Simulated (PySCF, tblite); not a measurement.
# C₄H₁₁AsGaN: geometry, infrared bands and NMR shifts

Wanted: the infrared bands and NMR shifts of C₄H₁₁AsGaN (`CCC#[N+][GaH2-][AsH]C`), by calculation.

Programs: tblite 0.8.0 and PySCF 2.14.0, with density-fitted response routines of our own. Each step states its level of theory. These are calculated values for one molecule in the gas phase, unless marked as measured. Atoms are numbered from 0 throughout.

## (1) The starting structure

18 atoms, charge 0, multiplicity 1; geometry from: force field or distance geometry start.

Bonds of the start (Å): C0–C1 1.53, C1–C2 1.45, C2–N3 1.17, N3–Ga4 1.86, Ga4–As5 2.46, As5–C6 1.97, C0–H7 1.10, C0–H8 1.12, C0–H9 1.10, C1–H10 1.12, C1–H11 1.10, Ga4–H12 1.62, Ga4–H13 1.62, As5–H14 1.57, C6–H15 1.10, C6–H16 1.12, C6–H17 1.12.

## (2) Geometry optimisation with GFN2-xTB

What the job is given:

```
{"job": {"kind": "relax", "xc": "GFN2-xTB", "basis": "xTB"}, "charge": 0, "multiplicity": 1}
C      2.222400    -1.364900     0.870900
C      2.304900     0.156600     1.000600
C      1.130300     0.788700     0.443000
N      0.179300     1.297900    -0.021100
Ga    -1.353300     2.059400    -0.742800
As    -2.574400     0.368000    -2.051200
C     -1.856800    -1.129900    -0.992400
H      2.152100    -1.644200    -0.195500
H      1.324900    -1.747200     1.411900
H      3.115400    -1.833800     1.313000
H      2.386500     0.422900     2.082100
H      3.208100     0.516400     0.479100
H     -2.302900     2.610100     0.442200
H     -0.925100     3.277900    -1.717800
H     -3.844200     0.488100    -1.143100
H     -0.785600    -1.276200    -1.211800
H     -1.973900    -0.920800     0.098100
H     -2.416200    -2.062900    -1.243600
```

Started as:

```bash
$ OMP_NUM_THREADS=1 python probes_run.py task.json out
```

This one command runs all jobs of the session in turn.

The log of the run:

```text
step      E/eV     max force
  0    -560.48406    2.396
  1    -560.57727    4.756
  2    -560.74343    1.010
  3    -560.80359    0.748
  4    -560.87036    0.512
  5    -560.90002    0.544
  6    -560.93384    0.438
  7    -560.94780    0.303
  8    -560.95796    0.247
  9    -560.96474    0.191
 10    -560.97073    0.209
 11    -560.97575    0.218
 12    -560.98010    0.225
 13    -560.98493    0.230
 14    -560.99046    0.208
 15    -560.99458    0.140
 16    -560.99659    0.102
 17    -560.99782    0.083
 18    -560.99931    0.103
 19    -561.00136    0.113
 20    -561.00372    0.121
 21    -561.00592    0.103
 22    -561.00777    0.101
 23    -561.00927    0.087
 24    -561.01030    0.075
 25    -561.01092    0.078
 26    -561.01140    0.056
 27    -561.01191    0.051
 28    -561.01240    0.050
 29    -561.01279    0.052
 30    -561.01310    0.052
 31    -561.01340    0.038
 32    -561.01368    0.054
 33    -561.01393    0.052
 34    -561.01418    0.037
 35    -561.01449    0.046
 36    -561.01494    0.050
 37    -561.01550    0.067
 38    -561.01609    0.065
 39    -561.01669    0.072
 40    -561.01734    0.082
 41    -561.01812    0.078
 42    -561.01909    0.087
 43    -561.02034    0.085
 44    -561.02212    0.118
 45    -561.02465    0.158
 46    -561.02767    0.148
 47    -561.03077    0.148
 48    -561.03337    0.103
 49    -561.03520    0.091
 50    -561.03675    0.116
 51    -561.03653    0.223
 52    -561.03890    0.124
 53    -561.03978    0.070
 54    -561.04140    0.072
 55    -561.04242    0.089
 56    -561.04377    0.089
 57    -561.04492    0.065
 58    -561.04599    0.058
 59    -561.04680    0.073
 60    -561.04746    0.072
 61    -561.04805    0.076
 62    -561.04866    0.058
 63    -561.04917    0.046
 64    -561.04950    0.044
 65    -561.04979    0.045
 66    -561.05016    0.052
 67    -561.05072    0.086
 68    -561.05142    0.096
 69    -561.05206    0.063
 70    -561.05256    0.059
 71    -561.05300    0.055
 72    -561.05359    0.082
 73    -561.05440    0.105
 74    -561.05510    0.085
 75    -561.05552    0.047
 76    -561.05585    0.048
 77    -561.05626    0.052
 78    -561.05680    0.077
 79    -561.05734    0.064
 80    -561.05773    0.040
 81    -561.05800    0.039
 82    -561.05831    0.049
 83    -561.05875    0.096
 84    -561.05925    0.066
 85    -561.05961    0.050
 86    -561.05979    0.025
 87    -561.05989    0.028
 88    -561.06003    0.035
 89    -561.06020    0.032
 90    -561.06037    0.031
 91    -561.06051    0.028
 92    -561.06067    0.027
 93    -561.06086    0.031
 94    -561.06109    0.032
 95    -561.06129    0.038
 96    -561.06146    0.038
 97    -561.06161    0.031
 98    -561.06179    0.027
 99    -561.06197    0.023
100    -561.06212    0.022
101    -561.06225    0.025
102    -561.06239    0.028
103    -561.06254    0.034
104    -561.06261    0.080
105    -561.06267    0.062
106    -561.06272    0.018
107    -561.06276    0.015
108    -561.06279    0.027
109    -561.06282    0.026
110    -561.06285    0.013
111    -561.06289    0.016
112    -561.06293    0.026
113    -561.06299    0.029
114    -561.06304    0.021
115    -561.06308    0.014
116    -561.06312    0.019
117    -561.06317    0.029
118    -561.06323    0.028
119    -561.06330    0.019
120    -561.06336    0.023
121    -561.06346    0.042
122    -561.06359    0.052
123    -561.06375    0.046
124    -561.06388    0.022
125    -561.06401    0.030
126    -561.06414    0.046
127    -561.06435    0.062
128    -561.06465    0.054
129    -561.06486    0.030
130    -561.06505    0.029
131    -561.06523    0.047
132    -561.06547    0.069
133    -561.06572    0.056
134    -561.06597    0.034
135    -561.06617    0.061
136    -561.06643    0.071
137    -561.06678    0.074
138    -561.06708    0.052
139    -561.06727    0.032
140    -561.06739    0.036
141    -561.06748    0.038
142    -561.06756    0.021
143    -561.06768    0.014
144    -561.06779    0.024
145    -561.06786    0.020
146    -561.06790    0.013
147    -561.06792    0.010
```

Step by step: (not every step is listed)

| step | energy from step 0 (eV) | largest force (eV/Å) |
| --- | --- | --- |
| 0 | 0.0000 | 2.3963 |
| 1 | -0.0932 | 4.7558 |
| 2 | -0.2594 | 1.0103 |
| 3 | -0.3195 | 0.7481 |
| 4 | -0.3863 | 0.5119 |
| 5 | -0.4160 | 0.5445 |
| 6 | -0.4498 | 0.4375 |
| 7 | -0.4637 | 0.3030 |
| 8 | -0.4739 | 0.2473 |
| 21 | -0.5219 | 0.1030 |
| 34 | -0.5301 | 0.0368 |
| 47 | -0.5467 | 0.1478 |
| 60 | -0.5634 | 0.0719 |
| 73 | -0.5703 | 0.1047 |
| 86 | -0.5757 | 0.0253 |
| 99 | -0.5779 | 0.0227 |
| 112 | -0.5789 | 0.0265 |
| 125 | -0.5800 | 0.0296 |
| 138 | -0.5830 | 0.0523 |
| 142 | -0.5835 | 0.0207 |
| 143 | -0.5836 | 0.0145 |
| 144 | -0.5837 | 0.0242 |
| 145 | -0.5838 | 0.0199 |
| 146 | -0.5838 | 0.0127 |
| 147 | -0.5839 | 0.0098 |

Close pairs (by a distance rule), those that changed most:

| bond | before (Å) | after (Å) | change (Å) |
| --- | --- | --- | --- |
| N3–Ga4 | 1.857 | 2.066 | +0.209 |
| Ga4–H13 | 1.618 | 1.565 | -0.053 |
| As5–H14 | 1.566 | 1.514 | -0.052 |
| C0–H8 | 1.116 | 1.087 | -0.028 |
| Ga4–As5 | 2.462 | 2.436 | -0.027 |
| Ga4–H12 | 1.615 | 1.589 | -0.027 |
| As5–C6 | 1.970 | 1.996 | +0.026 |
| C6–H17 | 1.116 | 1.090 | -0.026 |

The end geometry stands in the next job.

## (3) Infrared spectrum with GFN2-xTB

What the job is given:

```
{"job": {"kind": "ir", "xc": "GFN2-xTB", "basis": "xTB"}, "charge": 0, "multiplicity": 1}
C      2.115040    -1.257569     0.748204
C      2.418251     0.237050     0.905375
C      1.339236     1.015438     0.376717
N      0.452201     1.587234    -0.080041
Ga    -1.472543     1.951205    -0.737100
As    -1.918328     0.095015    -2.249718
C     -2.086270    -1.186392    -0.728450
H      1.969944    -1.507024    -0.300437
H      1.214732    -1.523352     1.297157
H      2.946481    -1.840532     1.134805
H      2.550021     0.493049     1.960656
H      3.334483     0.500916     0.368967
H     -1.980921     1.808543     0.761252
H     -1.193496     3.452561    -1.081761
H     -3.376585     0.500647    -2.228315
H     -1.119383    -1.664219    -0.557185
H     -2.392980    -0.687547     0.193413
H     -2.808641    -1.968706    -0.961814
```

The log of the run:

```text
mode    cm-1     km/mol
  1      12.6      0.55
  2      24.9      1.60
  3      32.3      0.37
  4      50.2      1.39
  5      91.1      3.11
  6     135.7      0.34
  7     152.2      2.11
  8     173.0      6.41
  9     196.5      0.46
 10     207.7      6.35
 11     235.1      2.32
 12     339.3     93.35
 13     366.2      8.38
 14     479.3     10.11
 15     512.3     86.93
 16     518.9     28.10
 17     544.1     76.50
 18     579.3    281.67
 19     647.2      5.59
 20     726.6    733.36
 21     801.2     16.18
 22     823.5     11.66
 23     886.8     82.79
 24     905.5     40.15
 25    1051.4      0.33
 26    1054.7     14.78
 27    1068.9     11.68
 28    1197.2      0.22
 29    1283.1      7.88
 30    1307.3      3.83
 31    1402.7      9.33
 32    1410.7      5.58
 33    1455.8      3.00
 34    1464.2     18.84
 35    1483.1     69.29
 36    1486.1    368.82
 37    1490.6     24.02
 38    1619.4    615.79
 39    1810.0    623.47
 40    2327.5     75.38
 41    2941.4     12.47
 42    2954.9      1.69
 43    2959.1     39.37
 44    2965.6      1.21
 45    2977.8     35.20
 46    3046.8     16.00
 47    3050.0     12.40
 48    3055.5     17.84
```

The strongest bands and the atoms that carry them (share of the mass-weighted mode):

| cm⁻¹ | km/mol | atoms |
| --- | --- | --- |
| 339 | 93.3 | H13 44 %, H12 38 % |
| 512 | 86.9 | H14 27 %, C2 24 %, H13 23 % |
| 579 | 281.7 | H14 44 %, H12 34 %, H13 17 % |
| 727 | 733.4 | H12 53 %, H13 44 % |
| 887 | 82.8 | H15 31 %, H14 29 %, C6 16 %, H16 13 % |
| 1486 | 368.8 | H12 79 % |
| 1619 | 615.8 | H13 91 % |
| 1810 | 623.5 | H14 99 % |

## (4) Nuclear shieldings: PBE0/pcSseg-1

The job, as its differences from that of step 3:

```diff
@@ -1,2 +1,2 @@
-{"job": {"kind": "ir", "xc": "GFN2-xTB", "basis": "xTB"}, "charge": 0, "multiplicity": 1}
+{"job": {"kind": "nmr", "xc": "PBE0", "basis": "pcSseg-1"}, "charge": 0, "multiplicity": 1}
 C      2.115040    -1.257569     0.748204
```

Method: GIAO PBE0/pcSseg-1 NMR shielding, non-relativistic, gas phase.

The log of the run:

```text
coarse grid: 67784 points
cycle   1  E = -4373.1484773620  dE = -9.080e-01  |g| = 1.195e+00  |ddm| = 3.922e+00
cycle   2  E = -4373.0276314565  dE =  1.208e-01  |g| = 1.365e+00  |ddm| = 1.159e+00
cycle   3  E = -4373.2268109185  dE = -1.992e-01  |g| = 4.312e-01  |ddm| = 8.326e-01
cycle   4  E = -4373.2613364503  dE = -3.453e-02  |g| = 1.467e-01  |ddm| = 2.861e-01
cycle   5  E = -4373.2650974140  dE = -3.761e-03  |g| = 2.293e-02  |ddm| = 1.022e-01
cycle   6  E = -4373.2651736045  dE = -7.619e-05  |g| = 4.737e-03  |ddm| = 1.897e-02
cycle   7  E = -4373.2651776889  dE = -4.084e-06  |g| = 1.229e-03  |ddm| = 5.333e-03
final grid: 141280 points
cycle   8  E = -4373.2652021176  dE =  9.562e-08  |g| = 1.574e-03  |ddm| = 4.017e-03
cycle   9  E = -4373.2652012939  dE =  8.237e-07  |g| = 2.456e-03  |ddm| = 3.239e-03
cycle  10  E = -4373.2652027003  dE = -1.406e-06  |g| = 5.754e-04  |ddm| = 1.849e-03
cycle  11  E = -4373.2652027713  dE = -7.103e-08  |g| = 5.205e-05  |ddm| = 3.615e-04
cycle  12  E = -4373.2652027720  dE = -7.221e-10  |g| = 1.526e-05  |ddm| = 7.631e-05
converged SCF energy = -4373.2652027720

GIAO shielding tensors (ppm)
atom      isotropic    diamagn.    paramagn.     s11        s22        s33       span
  0 C      173.479     249.705     -76.226    163.466    171.016    185.955     22.489
  1 C      174.773     251.408     -76.635    162.144    175.122    187.054     24.910
  2 C       51.566     272.098    -220.532    -65.705    -51.649    272.053    337.758
  3 N       14.365     339.352    -324.986   -142.307   -127.523    312.927    455.235
  4 Ga    1459.179    2637.893   -1178.714   1362.221   1419.504   1595.812    233.591
  5 As    1846.958    2877.632   -1030.674   1677.277   1772.685   2090.912    413.634
  6 C      182.435     251.426     -68.992    173.137    180.182    193.985     20.849
  7 H       30.174      32.066      -1.891     26.340     29.059     35.124      8.783
  8 H       30.137      32.583      -2.446     26.464     28.857     35.091      8.627
  9 H       30.336      28.122       2.214     25.420     27.296     38.291     12.872
 10 H       29.218      28.355       0.863     24.132     27.441     36.080     11.947
 11 H       29.205      27.558       1.647     24.132     27.421     36.062     11.929
 12 H       26.568      29.623      -3.056     20.653     23.154     35.897     15.244
 13 H       26.896      28.029      -1.133     20.057     22.324     38.306     18.250
 14 H       29.606      29.898      -0.291     22.737     24.451     41.632     18.895
 15 H       31.186      34.074      -2.888     25.996     28.381     39.182     13.187
 16 H       29.970      32.360      -2.390     24.164     28.975     36.773     12.609
 17 H       30.417      29.621       0.797     23.869     27.311     40.071     16.202
```

Run time: 1.8 min. Hardware: 1 thread of Arm Neoverse N1, shared host; peak memory 0.99 GiB.

The references, computed at this level on geometries of the same kind, shield at (ppm): 1H TMS 31.72, 13C TMS 186.9, 15N NH3 267.7, 75As AsH3 1989. Their shielding less the atom's gives the shift. The references are single molecules in the gas phase, so shifts against H2O, NH3, PH3, H3PO4 or CFCl3 are not on the usual liquid scales and can be off by tens of ppm. Shifts against hydride references such as AlH4− lie on their own scale. Atoms listed in one row are averaged.

| atoms | environment | σ (ppm) | δ (ppm) |
| --- | --- | --- | --- |
| C2 | nitrilium-type carbon | 51.6 | 135.4 |
| C0 | methyl carbon | 173.5 | 13.4 |
| C1 | sp3 CH2 α to a nitrile | 174.8 | 12.2 |
| C6 | methyl carbon bonded to As | 182.4 | 4.5 |
| H12, H13 | hydrogen on a Ga bonded to As, N | 26.73 | 4.99 |
| H10, H11 | hydrogen on an sp3 CH2 α to a nitrile | 29.21 | 2.51 |
| H14 | hydrogen on an arsenic bonded to C, Ga | 29.61 | 2.11 |
| H7, H8, H9 | hydrogen on a methyl carbon | 30.22 | 1.50 |
| H15, H16, H17 | hydrogen on a methyl carbon bonded to As | 30.52 | 1.19 |
| N3 | donor nitrogen of a Lewis adduct | 14.4 | 253.4 |
| Ga4 | Ga bonded to As, N, 2 H | 1459 | – |
| As5 | arsenic bonded to C, Ga, H | 1847 | 142 |

The run also stored atomic charges by several schemes (e):

| atoms | Mulliken | IAO | Hirshfeld | ESP fit |
| --- | --- | --- | --- | --- |
| C0 | -0.29 | -0.41 | -0.09 | -0.19 |
| C1 | -0.21 | -0.29 | -0.03 | 0.16 |
| C2 | 0.26 | 0.23 | 0.17 | 0.21 |
| N3 | -0.47 | -0.14 | -0.10 | -0.25 |
| Ga4 | 0.55 | 0.22 | 0.21 | 0.50 |
| As5 | -0.36 | 0.03 | -0.01 | -0.36 |
| C6 | -0.44 | -0.59 | -0.18 | 0.00 |

Mayer bond orders: C0–C1 1.03, C1–C2 1.03, C2–N3 2.78, N3–Ga4 0.24, Ga4–As5 0.81, As5–C6 1.01.

Orbitals, density, ELF and potential are computed afterwards from the orbital file.

Frontier orbitals at PBE0/pcSseg-1, with the share of their density that lies nearest to each atom:

| orbital | energy (eV) | lies on |
| --- | --- | --- |
| HOMO | -6.10 | As5 55 %; Ga4 14 %; H12 11 % |
| LUMO | -0.75 | C2 35 %; N3 29 % |

ELF in a plane through or near 10 of the atoms.

Values, 10 rows by 14 columns:
```
0.00 0.00 0.00 0.00 0.00 0.00 0.00 0.00 0.00 0.00 0.00 0.00 0.00 0.00
0.00 0.00 0.00 0.00 0.00 0.00 0.00 0.00 0.38 0.73 0.13 0.00 0.00 0.00
0.00 0.00 0.00 0.00 0.00 0.02 0.12 0.03 0.94 1.00 0.95 0.03 0.00 0.00
0.00 0.00 0.00 0.05 0.06 0.55 0.78 0.90 0.12 0.34 0.25 0.01 0.00 0.00
0.00 0.00 0.01 0.44 0.12 0.86 0.66 0.68 0.16 0.19 0.35 0.43 0.08 0.00
0.00 0.00 0.01 0.17 0.85 0.32 0.02 0.01 0.10 0.45 0.38 0.99 0.67 0.00
0.00 0.00 0.52 1.00 0.64 0.53 0.03 0.96 0.98 0.22 0.41 0.02 0.00 0.00
0.00 0.00 0.00 0.14 0.03 0.02 0.00 0.65 0.48 0.97 0.99 0.01 0.00 0.00
0.00 0.00 0.00 0.00 0.00 0.00 0.00 0.00 0.00 0.06 0.02 0.00 0.00 0.00
0.00 0.00 0.00 0.00 0.00 0.00 0.00 0.00 0.00 0.00 0.00 0.00 0.00 0.00
```
The map spans 13.2 Å across and 11.6 Å up, centred on the molecule. Atoms in the plane (x, y in Å): C0 (-2.4, -0.9), C1 (-2.5, 0.6), C2 (-1.2, 1.2), N3 (-0.2, 1.6), Ga4 (1.9, 1.7), C6 (2.0, -1.5), H9 (-3.4, -1.3), H13 (2.0, 3.2), H15 (0.9, -1.8), H17 (2.6, -2.4).

On the surface of density 0.002 e/bohr³ the electrostatic potential runs from -1.21 V near As5 to 1.85 V near H11.

## (5) Summary of results

```
                                                              quantity                             value
                             strongest single infrared mode (GFN2-xTB)              727 cm⁻¹, 733 km/mol
                                          zero-point energy (GFN2-xTB)                     80.5 kcal/mol
                                13C shifts against TMS (PBE0/pcSseg-1)        135.4, 13.4, 12.2, 4.5 ppm
1H shifts against TMS (PBE0/pcSseg-1, means over atoms taken as alike)  4.99, 2.51, 2.11, 1.50, 1.19 ppm
                                15N shifts against NH3 (PBE0/pcSseg-1)                         253.4 ppm
                              75As shifts against AsH3 (PBE0/pcSseg-1)                           142 ppm
                                      shieldings of Ga (PBE0/pcSseg-1)                    Ga4 1459.2 ppm
                                 surface potential, least and greatest                -1.21 V and 1.85 V
```

**Reading.** The optimisation took 147 steps and gained 0.584 eV; among the close pairs (by a distance rule), N3–Ga4 changed most, from 1.857 to 2.066 Å. No mode is imaginary among the 48: a minimum at this level. The strongest single mode, at 727 cm⁻¹, moves mainly H12 and H13. Unscaled tight-binding wavenumbers are off by several per cent, some by more. Its intensities can rank the bands wrongly. At PBE0/pcSseg-1: The largest span, 455 ppm, is at N3, where the paramagnetic term is -325 ppm. At PBE0/pcSseg-1, counted by nearest atom on the grid, the HOMO lies on As5 55 %; Ga4 14 %, the LUMO on C2 35 %; N3 29 %. Spin-orbit coupling is left out, which matters for shieldings and couplings at and beside the heavy atoms.
